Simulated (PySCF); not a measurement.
# EuH₂O₂+: ligand-field states, part 2 of 2

PySCF 2.14.0. Atoms count from 0. The steps go on from the part before.

## (5) Ligand-field states: state-averaged CASSCF (bond angle at 150°)

The job: settings as JSON, then the geometry in Å.

```
{"job": {"kind": "lf", "basis": {"metal": "x2c-TZVPall", "ligand": "x2c-SVPall"}, "nevpt": false, "roots": {"7": 7, "5": 140, "3": 113, "1": 123}, "reuse": true}, "charge": 1, "metal": "Eu", "open_shell": "f6"}
Eu     0.000000     0.000000     0.000000
O      0.537567     0.000000     2.006228
H      0.677329     0.800000     2.527828
O      0.537567     0.000000    -2.006228
H      0.677329     0.800000    -2.527828
```

Level: state-averaged CASSCF of the metal f shell, state-interaction spin-orbit coupling.

The program printed:

```text
basis functions 142, electrons 80, active (6e, 7o)
start from the orbitals of the previous structure
stage 1: DIIS on the effective Fock matrix, level shift 0.30
cycle   1  E = -10989.9191454382  dE = -1.099e+04  max|g| = 2.129e+01
cycle   2  E = -10990.3832594937  dE = -4.641e-01  max|g| = 5.219e-01
cycle   3  E = -10990.5191612769  dE = -1.359e-01  max|g| = 2.255e-01
cycle   4  E = -10990.5482675467  dE = -2.911e-02  max|g| = 2.783e-01
cycle   5  E = -10990.6053805082  dE = -5.711e-02  max|g| = 1.024e-01
cycle   6  E = -10990.5056823534  dE =  9.970e-02  max|g| = 3.290e-01
cycle   7  E = -10990.3103752211  dE =  1.953e-01  max|g| = 6.637e-01
cycle   8  E = -10989.9955738955  dE =  3.148e-01  max|g| = 1.017e+00
cycle   9  E = -10989.6533503987  dE =  3.422e-01  max|g| = 1.276e+00
cycle  10  E = -10988.9036854596  dE =  7.497e-01  max|g| = 1.733e+00
cycle  11  E = -10987.6742826401  dE =  1.229e+00  max|g| = 2.374e+00
cycle  12  E = -10986.4824123814  dE =  1.192e+00  max|g| = 2.867e+00
cycle  13  E = -10985.2558694031  dE =  1.227e+00  max|g| = 3.341e+00
cycle  14  E = -10984.3570078576  dE =  8.989e-01  max|g| = 3.584e+00
cycle  15  E = -10980.7174492487  dE =  3.640e+00  max|g| = 2.899e+00
stage 2: quasi-Newton rotations from the point of smallest gradient
cycle  17  E = -10990.6206851161  dE = -1.530e-02  max|g| = 1.126e-01
cycle  18  E = -10990.6286113447  dE = -7.926e-03  max|g| = 1.535e-02
cycle  19  E = -10990.6287737935  dE = -1.624e-04  max|g| = 2.842e-03
cycle  20  E = -10990.6287953024  dE = -2.151e-05  max|g| = 1.080e-03
cycle  21  E = -10990.6287976720  dE = -2.370e-06  max|g| = 3.211e-04
cycle  22  E = -10990.6287980547  dE = -3.827e-07  max|g| = 9.666e-05
cycle  23  E = -10990.6287980871  dE = -3.235e-08  max|g| = 4.302e-05
cycle  24  E = -10990.6287980904  dE = -3.289e-09  max|g| = 9.711e-06
converged average energy = -10990.6287980904

 mult deg   label        CASSCF/cm-1   NEVPT2/cm-1
   7   1   7A'                 0.0
   7   1   7A''             1022.6
   7   1   7A''             1940.4
   7   1   7A'              2912.2
   7   1   7A'              2954.3
   7   1   7A''             4341.9
   7   1   7A''             4344.4
   5   1   5A'             25592.2
   5   1   5A''            25651.5
   5   1   5A''            25725.0
   5   1   5A'             26422.5
   5   1   5A'             26425.5
   5   1   5A''            28649.9
   5   1   5A''            28650.0
   5   1   5A'             28705.6
   5   1   5A'             28705.8
   5   1   5A'             28903.3
   5   1   5A'             28903.4
   5   1   5A''            29115.5
   5   1   5A''            29124.3
   5   1   5A''            29254.8
   5   1   5A''            29254.9
   5   1   5A'             29414.7
   5   1   5A'             29542.1
   5   1   5A'             29713.9
   5   1   5A'             29713.9
   5   1   5A''            29733.1
   5   1   5A''            29856.0
   5   1   5A'             29936.5
   5   1   5A''            30054.8
   5   1   5A''            30149.1
   5   1   5A'             30197.5
   5   1   5A'             30344.5
   5   1   5A'             30433.3
   5   1   5A''            31126.3
   5   1   5A''            31130.5
   5   1   5A'             31450.3
   5   1   5A'             31450.3
   5   1   5A'             34037.8
   5   1   5A''            34200.1
   5   1   5A''            34503.0
   5   1   5A''            34866.3
   5   1   5A''            34866.3
   5   1   5A'             34961.6
   5   1   5A'             34967.9
   5   1   5A'             35281.0
   5   1   5A'             35281.9
   5   1   5A''            35348.2
   5   1   5A''            35349.5
   5   1   5A'             38312.5
   5   1   5A'             38312.5
   5   1   5A'             39339.6
   5   1   5A''            39371.2
   5   1   5A''            39442.9
   5   1   5A''            39443.6
   5   1   5A''            39457.2
   5   1   5A'             39751.4
   5   1   5A'             39754.2
   5   1   5A'             39796.7
   5   1   5A'             39816.3

spin-orbit levels / cm-1
      0.00  x1  7A' 0.51 7A'' 0.29 7A'' 0.10
     84.14  x1  7A' 0.52 7A'' 0.34 7A'' 0.06
    296.43  x1  7A' 0.55 7A'' 0.21 7A'' 0.16
    671.91  x1  7A' 0.59 7A'' 0.25 7A'' 0.11
    727.08  x1  7A' 0.61 7A'' 0.18 7A'' 0.15
   1520.56  x1  7A' 0.72 7A'' 0.18 7A'' 0.05
   1536.76  x1  7A' 0.75 7A'' 0.12 7A'' 0.08
   2061.07  x1  7A'' 0.36 7A' 0.18 7A' 0.17
   2182.29  x1  7A'' 0.42 7A' 0.16 7A'' 0.15
   2399.39  x1  7A'' 0.34 7A' 0.20 7A' 0.19
   2715.33  x1  7A'' 0.59 7A'' 0.21 7A' 0.12
   2735.83  x1  7A'' 0.50 7A'' 0.25 7A' 0.12
   2934.14  x1  7A' 0.22 7A' 0.22 7A' 0.19
   3178.71  x1  7A' 0.28 7A' 0.26 7A' 0.25
   3247.55  x1  7A' 0.30 7A' 0.25 7A' 0.24
   3535.88  x1  7A'' 0.42 7A' 0.23 7A' 0.20
   3553.06  x1  7A'' 0.39 7A' 0.24 7A' 0.22
   3581.77  x1  7A'' 0.27 7A' 0.18 7A'' 0.17
   3583.87  x1  7A'' 0.27 7A' 0.18 7A'' 0.17
   3833.34  x1  7A'' 0.29 7A'' 0.29 7A'' 0.19
   4009.24  x1  7A'' 0.67 7A' 0.11 7A' 0.07
   4012.42  x1  7A'' 0.68 7A' 0.09 7A' 0.09
   4263.29  x1  7A'' 0.25 7A'' 0.25 7A' 0.17
   4264.75  x1  7A' 0.23 7A'' 0.20 7A'' 0.15
   4396.40  x1  7A'' 0.28 7A' 0.27 7A' 0.17
   4680.33  x1  7A'' 0.29 7A' 0.17 7A' 0.13
   4867.72  x1  7A'' 0.31 7A'' 0.22 7A'' 0.21
   4991.17  x1  7A'' 0.21 7A' 0.21 7A'' 0.19
   4994.92  x1  7A' 0.20 7A'' 0.20 7A'' 0.20
   5319.33  x1  7A'' 0.30 7A' 0.22 7A' 0.17
```

Run time: 28 s. Hardware: 1 thread of Arm Neoverse V1, shared host; peak memory 0.67 GiB.

Warnings kept with the result: spin Hamiltonian not valid, low-lying orbital states.

Key values:

```csv
quantity,value
spin-orbit constant ζ,1373 cm⁻¹
```

Powder susceptibility:

```csv
T (K),χT (cm³ K/mol),μ(eff)
2,0.045,0.60
20,0.452,1.90
100,1.416,3.37
300,1.984,3.98
```

## (6) Ligand-field states: state-averaged CASSCF (bond angle at 135°)

The job: settings as JSON, then the geometry in Å.

```
{"job": {"kind": "lf", "basis": {"metal": "x2c-TZVPall", "ligand": "x2c-SVPall"}, "nevpt": false, "roots": {"7": 7, "5": 140, "3": 113, "1": 123}, "reuse": true}, "charge": 1, "metal": "Eu", "open_shell": "f6"}
Eu     0.000000     0.000000     0.000000
O      0.794833     0.000000     1.918898
H      1.001483     0.800000     2.417793
O      0.794833     0.000000    -1.918898
H      1.001483     0.800000    -2.417793
```

Method: state-averaged CASSCF of the metal f shell, state-interaction spin-orbit coupling.

The program printed:

```text
basis functions 142, electrons 80, active (6e, 7o)
start from the orbitals of the previous structure
stage 1: DIIS on the effective Fock matrix, level shift 0.30
cycle   1  E = -10989.1959258803  dE = -1.099e+04  max|g| = 3.154e+01
cycle   2  E = -10990.3865793871  dE = -1.191e+00  max|g| = 4.760e-01
cycle   3  E = -10990.5410404492  dE = -1.545e-01  max|g| = 1.905e-01
cycle   4  E = -10990.5864842526  dE = -4.544e-02  max|g| = 2.186e-01
cycle   5  E = -10990.3951120487  dE =  1.914e-01  max|g| = 5.359e-01
cycle   6  E = -10989.9347739284  dE =  4.603e-01  max|g| = 1.117e+00
cycle   7  E = -10988.4174257469  dE =  1.517e+00  max|g| = 2.012e+00
cycle   8  E = -10986.4401094746  dE =  1.977e+00  max|g| = 2.683e+00
cycle   9  E = -10984.7588235361  dE =  1.681e+00  max|g| = 2.751e+00
cycle  10  E = -10983.9261131721  dE =  8.327e-01  max|g| = 3.345e+00
cycle  11  E = -10983.5168054464  dE =  4.093e-01  max|g| = 3.448e+00
cycle  12  E = -10983.1535369829  dE =  3.633e-01  max|g| = 3.568e+00
cycle  13  E = -10982.7472702553  dE =  4.063e-01  max|g| = 3.679e+00
cycle  14  E = -10982.3685395413  dE =  3.787e-01  max|g| = 3.665e+00
cycle  15  E = -10979.4684480797  dE =  2.900e+00  max|g| = 4.046e+00
stage 2: quasi-Newton rotations from the point of smallest gradient
cycle  17  E = -10990.6228500997  dE = -8.181e-02  max|g| = 1.564e-01
cycle  18  E = -10990.6334134543  dE = -1.056e-02  max|g| = 4.045e-02
cycle  19  E = -10990.6350871729  dE = -1.674e-03  max|g| = 6.298e-03
cycle  20  E = -10990.6351593057  dE = -7.213e-05  max|g| = 1.733e-03
cycle  21  E = -10990.6351685244  dE = -9.219e-06  max|g| = 1.068e-03
cycle  22  E = -10990.6351697218  dE = -1.197e-06  max|g| = 4.448e-04
cycle  23  E = -10990.6351699525  dE = -2.307e-07  max|g| = 9.943e-05
cycle  24  E = -10990.6351699796  dE = -2.715e-08  max|g| = 2.604e-05
cycle  25  E = -10990.6351699816  dE = -1.994e-09  max|g| = 7.082e-06
converged average energy = -10990.6351699816

 mult deg   label        CASSCF/cm-1   NEVPT2/cm-1
   7   1   7A'                 0.0
   7   1   7A''              335.4
   7   1   7A''             1507.7
   7   1   7A'              2104.4
   7   1   7A'              2202.7
   7   1   7A''             3408.0
   7   1   7A''             3417.2
   5   1   5A'             25087.8
   5   1   5A''            25107.3
   5   1   5A''            25197.5
   5   1   5A'             25724.2
   5   1   5A'             25733.2
   5   1   5A''            28255.0
   5   1   5A''            28255.3
   5   1   5A'             28255.6
   5   1   5A'             28255.9
   5   1   5A'             28552.5
   5   1   5A'             28553.2
   5   1   5A''            28630.3
   5   1   5A''            28631.7
   5   1   5A''            28676.9
   5   1   5A''            28678.9
   5   1   5A'             28733.2
   5   1   5A'             28915.0
   5   1   5A''            28929.5
   5   1   5A'             28967.2
   5   1   5A'             28967.3
   5   1   5A'             29341.2
   5   1   5A''            29342.6
   5   1   5A'             29415.1
   5   1   5A''            29417.9
   5   1   5A''            29595.8
   5   1   5A'             29754.6
   5   1   5A'             29921.4
   5   1   5A''            30374.7
   5   1   5A''            30386.5
   5   1   5A'             30714.0
   5   1   5A'             30714.4
   5   1   5A'             33720.6
   5   1   5A''            33746.8
   5   1   5A''            34137.2
   5   1   5A'             34300.1
   5   1   5A'             34316.2
   5   1   5A''            34328.0
   5   1   5A''            34328.3
   5   1   5A''            34611.1
   5   1   5A''            34615.5
   5   1   5A'             34634.6
   5   1   5A'             34637.2
   5   1   5A'             38024.5
   5   1   5A'             38024.6
   5   1   5A'             38750.6
   5   1   5A''            38785.0
   5   1   5A''            38795.6
   5   1   5A''            38805.9
   5   1   5A''            38913.3
   5   1   5A'             39118.5
   5   1   5A'             39122.9
   5   1   5A'             39185.1
   5   1   5A'             39236.3

spin-orbit levels / cm-1
      0.00  x1  7A' 0.42 7A'' 0.36 7A'' 0.09
     72.19  x1  7A' 0.43 7A'' 0.40 7A'' 0.06
    380.79  x1  7A' 0.45 7A'' 0.22 7A'' 0.21
    730.09  x1  7A' 0.48 7A'' 0.35 7A'' 0.10
    860.93  x1  7A' 0.51 7A'' 0.22 7A'' 0.19
   1552.73  x1  7A'' 0.47 7A' 0.34 7A' 0.12
   1685.85  x1  7A' 0.55 7A'' 0.21 7A'' 0.12
   1738.16  x1  7A'' 0.31 7A' 0.18 7A' 0.18
   2021.99  x1  7A' 0.33 7A'' 0.24 7A' 0.18
   2188.58  x1  7A'' 0.34 7A' 0.23 7A' 0.18
   2420.83  x1  7A'' 0.54 7A'' 0.19 7A' 0.19
   2429.33  x1  7A'' 0.47 7A'' 0.20 7A' 0.16
   2599.00  x1  7A'' 0.19 7A'' 0.19 7A' 0.18
   2892.65  x1  7A' 0.31 7A' 0.26 7A' 0.25
   3018.63  x1  7A' 0.31 7A' 0.30 7A' 0.21
   3297.17  x1  7A'' 0.35 7A'' 0.17 7A'' 0.17
   3377.87  x1  7A'' 0.29 7A' 0.27 7A' 0.24
   3390.35  x1  7A' 0.29 7A'' 0.24 7A' 0.20
   3397.51  x1  7A' 0.29 7A'' 0.24 7A' 0.16
   3442.20  x1  7A' 0.21 7A'' 0.19 7A'' 0.17
   3804.49  x1  7A'' 0.47 7A' 0.19 7A'' 0.10
   3853.33  x1  7A'' 0.61 7A' 0.12 7A' 0.10
   3867.57  x1  7A'' 0.21 7A' 0.21 7A'' 0.17
   3986.44  x1  7A' 0.21 7A'' 0.18 7A'' 0.17
   4060.83  x1  7A'' 0.28 7A' 0.25 7A' 0.15
   4424.18  x1  7A'' 0.30 7A' 0.25 7A' 0.11
   4568.08  x1  7A'' 0.22 7A'' 0.19 7A'' 0.16
   4572.53  x1  7A'' 0.23 7A'' 0.22 7A'' 0.19
   4585.11  x1  7A'' 0.27 7A'' 0.19 7A' 0.15
   5018.93  x1  7A'' 0.36 7A' 0.18 7A'' 0.16
```

Run time: 27 s. Hardware: 1 thread of Arm Neoverse V1, shared host; peak memory 0.67 GiB.

Warnings kept with the result: spin Hamiltonian not valid, low-lying orbital states.

In short:

```csv
quantity,value
spin-orbit constant ζ,1372 cm⁻¹
```

Powder susceptibility:

```csv
T (K),χT (cm³ K/mol),μ(eff)
2,0.047,0.61
20,0.463,1.93
100,1.287,3.21
300,1.803,3.80
```

## (7) Ligand-field states: state-averaged CASSCF (bond angle at 120°)

The job: settings as JSON, then the geometry in Å.

```
{"job": {"kind": "lf", "basis": {"metal": "x2c-TZVPall", "ligand": "x2c-SVPall"}, "nevpt": false, "roots": {"7": 7, "5": 140, "3": 113, "1": 123}, "reuse": true}, "charge": 1, "metal": "Eu", "open_shell": "f6"}
Eu     0.000000     0.000000     0.000000
O      1.038500     0.000000     1.798735
H      1.308500     0.800000     2.266388
O      1.038500     0.000000    -1.798735
H      1.308500     0.800000    -2.266388
```

With the program's defaults for keys left out, this is: state-averaged CASSCF of the metal f shell, state-interaction spin-orbit coupling.

The program printed:

```text
basis functions 142, electrons 80, active (6e, 7o)
start from the orbitals of the previous structure
stage 1: DIIS on the effective Fock matrix, level shift 0.30
cycle   1  E = -10989.1899763154  dE = -1.099e+04  max|g| = 3.148e+01
cycle   2  E = -10990.2692528124  dE = -1.079e+00  max|g| = 7.257e-01
cycle   3  E = -10990.4918310763  dE = -2.226e-01  max|g| = 4.195e-01
cycle   4  E = -10990.5115752249  dE = -1.974e-02  max|g| = 3.133e-01
cycle   5  E = -10990.5437249036  dE = -3.215e-02  max|g| = 2.847e-01
cycle   6  E = -10990.4515191326  dE =  9.221e-02  max|g| = 4.272e-01
cycle   7  E = -10990.2747686312  dE =  1.768e-01  max|g| = 6.253e-01
cycle   8  E = -10989.7696616126  dE =  5.051e-01  max|g| = 1.208e+00
cycle   9  E = -10988.7053199819  dE =  1.064e+00  max|g| = 1.678e+00
cycle  10  E = -10987.6201434765  dE =  1.085e+00  max|g| = 2.114e+00
cycle  11  E = -10986.7656478345  dE =  8.545e-01  max|g| = 2.551e+00
cycle  12  E = -10985.9413985164  dE =  8.242e-01  max|g| = 2.911e+00
cycle  13  E = -10985.2496703260  dE =  6.917e-01  max|g| = 3.089e+00
cycle  14  E = -10984.6095223611  dE =  6.401e-01  max|g| = 3.052e+00
cycle  15  E = -10982.2972033579  dE =  2.312e+00  max|g| = 2.827e+00
stage 2: quasi-Newton rotations from the point of smallest gradient
cycle  17  E = -10990.6270825944  dE = -8.336e-02  max|g| = 8.799e-02
cycle  18  E = -10990.6276929668  dE = -6.104e-04  max|g| = 1.117e-01
cycle  19  E = -10990.6384169897  dE = -1.072e-02  max|g| = 7.338e-03
cycle  20  E = -10990.6385573327  dE = -1.403e-04  max|g| = 1.604e-03
cycle  21  E = -10990.6385729048  dE = -1.557e-05  max|g| = 6.164e-04
cycle  22  E = -10990.6385741656  dE = -1.261e-06  max|g| = 3.369e-04
cycle  23  E = -10990.6385744645  dE = -2.989e-07  max|g| = 7.396e-05
cycle  24  E = -10990.6385744893  dE = -2.474e-08  max|g| = 4.957e-05
cycle  25  E = -10990.6385744938  dE = -4.517e-09  max|g| = 2.371e-05
cycle  26  E = -10990.6385744943  dE = -5.111e-10  max|g| = 4.386e-06
converged average energy = -10990.6385744943

 mult deg   label        CASSCF/cm-1   NEVPT2/cm-1
   7   1   7A''                0.0
   7   1   7A'               185.3
   7   1   7A''             1376.9
   7   1   7A'              1593.8
   7   1   7A'              1737.0
   7   1   7A''             2710.2
   7   1   7A''             2735.7
   5   1   5A'             24793.5
   5   1   5A''            24815.3
   5   1   5A''            24923.3
   5   1   5A'             25279.2
   5   1   5A'             25308.7
   5   1   5A''            28021.6
   5   1   5A''            28021.9
   5   1   5A'             28022.8
   5   1   5A'             28023.7
   5   1   5A'             28264.1
   5   1   5A''            28270.4
   5   1   5A''            28342.8
   5   1   5A''            28398.5
   5   1   5A'             28403.7
   5   1   5A'             28406.2
   5   1   5A''            28447.0
   5   1   5A'             28491.6
   5   1   5A'             28512.9
   5   1   5A'             28520.5
   5   1   5A''            28527.8
   5   1   5A'             28930.9
   5   1   5A''            28932.5
   5   1   5A'             29074.9
   5   1   5A''            29105.9
   5   1   5A''            29404.9
   5   1   5A'             29452.3
   5   1   5A'             29681.8
   5   1   5A''            29899.0
   5   1   5A''            29924.4
   5   1   5A'             30232.0
   5   1   5A'             30233.9
   5   1   5A''            33546.8
   5   1   5A'             33560.7
   5   1   5A'             33923.8
   5   1   5A''            33970.3
   5   1   5A''            33980.3
   5   1   5A'             33994.6
   5   1   5A''            34013.4
   5   1   5A''            34221.5
   5   1   5A''            34229.9
   5   1   5A'             34244.8
   5   1   5A'             34248.8
   5   1   5A'             37976.3
   5   1   5A'             37976.7
   5   1   5A''            38416.9
   5   1   5A''            38425.7
   5   1   5A'             38434.7
   5   1   5A''            38476.3
   5   1   5A''            38651.9
   5   1   5A'             38744.9
   5   1   5A'             38759.6
   5   1   5A'             38831.7
   5   1   5A''            38890.1

spin-orbit levels / cm-1
      0.00  x1  7A'' 0.41 7A' 0.37 7A'' 0.07
     63.60  x1  7A'' 0.45 7A' 0.39 7A'' 0.05
    469.49  x1  7A' 0.34 7A'' 0.30 7A'' 0.18
    756.16  x1  7A'' 0.44 7A' 0.38 7A' 0.06
   1022.55  x1  7A' 0.39 7A'' 0.24 7A'' 0.23
   1395.50  x1  7A'' 0.53 7A' 0.18 7A' 0.16
   1536.11  x1  7A'' 0.24 7A' 0.19 7A' 0.18
   1712.09  x1  7A' 0.24 7A' 0.23 7A'' 0.20
   2143.90  x1  7A' 0.33 7A'' 0.28 7A' 0.23
   2150.96  x1  7A'' 0.22 7A' 0.20 7A'' 0.15
   2164.55  x1  7A'' 0.29 7A' 0.28 7A' 0.22
   2214.66  x1  7A'' 0.50 7A' 0.15 7A'' 0.14
   2358.82  x1  7A'' 0.29 7A'' 0.14 7A' 0.14
   2612.31  x1  7A' 0.30 7A' 0.29 7A' 0.23
   2798.48  x1  7A' 0.30 7A' 0.26 7A' 0.19
   2985.42  x1  7A'' 0.29 7A'' 0.28 7A'' 0.19
   3245.01  x1  7A' 0.24 7A' 0.23 7A'' 0.22
   3254.31  x1  7A' 0.26 7A'' 0.24 7A' 0.20
   3308.25  x1  7A'' 0.25 7A' 0.22 7A' 0.21
   3338.16  x1  7A' 0.40 7A'' 0.19 7A' 0.15
   3592.45  x1  7A'' 0.35 7A' 0.28 7A' 0.11
   3636.88  x1  7A' 0.22 7A' 0.21 7A'' 0.15
   3735.71  x1  7A'' 0.53 7A' 0.15 7A' 0.12
   3800.12  x1  7A'' 0.24 7A' 0.22 7A' 0.18
   3850.29  x1  7A' 0.30 7A'' 0.23 7A'' 0.17
   4209.05  x1  7A'' 0.25 7A'' 0.17 7A' 0.16
   4250.24  x1  7A' 0.29 7A'' 0.23 7A'' 0.16
   4304.98  x1  7A' 0.28 7A'' 0.22 7A'' 0.18
   4324.30  x1  7A'' 0.34 7A' 0.32 7A'' 0.17
   4832.90  x1  7A'' 0.30 7A'' 0.24 7A' 0.21
```

It took 27 s on 1 thread of Arm Neoverse V1, shared host; peak memory 0.67 GiB.

Warnings kept with the result: spin Hamiltonian not valid, low-lying orbital states.

Key values:

```csv
quantity,value
spin-orbit constant ζ,1371 cm⁻¹
```

Powder susceptibility:

```csv
T (K),χT (cm³ K/mol),μ(eff)
2,0.050,0.63
20,0.488,1.98
100,1.220,3.12
300,1.704,3.69
```

## (8) Ligand field across the series

From the CASSCF states (cm⁻¹; the spread is that of the fitted one-electron ligand-field levels):

```csv
step,setting,ground state,next state,orbital spread,ζ,"μ(eff), 300 K"
2,as given,7Bg,7Ag at 1966,5594,1373,4.30
3,bond angle at 170,7A',7A'' at 1760,5357,1373,4.22
4,bond angle at 160,7A',7A'' at 1451,4998,1373,4.12
5,bond angle at 150,7A',7A'' at 1023,4476,1373,3.98
6,bond angle at 135,7A',7A'' at 335,3562,1372,3.80
7,bond angle at 120,7A'',7A' at 185,2730,1371,3.69
```

## (9) Summary of results

What follows sums up all 2 parts.

```
                                                         quantity       value
            spin-orbit constant ζ (step 2, state-averaged CASSCF)   1373 cm⁻¹
ground multiplicity, μ(eff) at 300 K (step 2, 2 donors at 2.08 Å)  7, 4.30 μB
ground multiplicity, μ(eff) at 300 K (step 3, 2 donors at 2.08 Å)  7, 4.22 μB
ground multiplicity, μ(eff) at 300 K (step 4, 2 donors at 2.08 Å)  7, 4.12 μB
ground multiplicity, μ(eff) at 300 K (step 5, 2 donors at 2.08 Å)  7, 3.98 μB
ground multiplicity, μ(eff) at 300 K (step 6, 2 donors at 2.08 Å)  7, 3.80 μB
ground multiplicity, μ(eff) at 300 K (step 7, 2 donors at 2.08 Å)  7, 3.69 μB
```

**Reading.** In step 2, χT goes from 0.05 at 2 K to 2.32 cm³ K/mol at 300 K, as higher levels fill or mix in. The spread of the ligand-field levels runs from 2730 cm⁻¹ (bond angle at 120) to 5594 cm⁻¹ (as given); μ(eff) at 300 K: 3.69 to 4.30 μB.
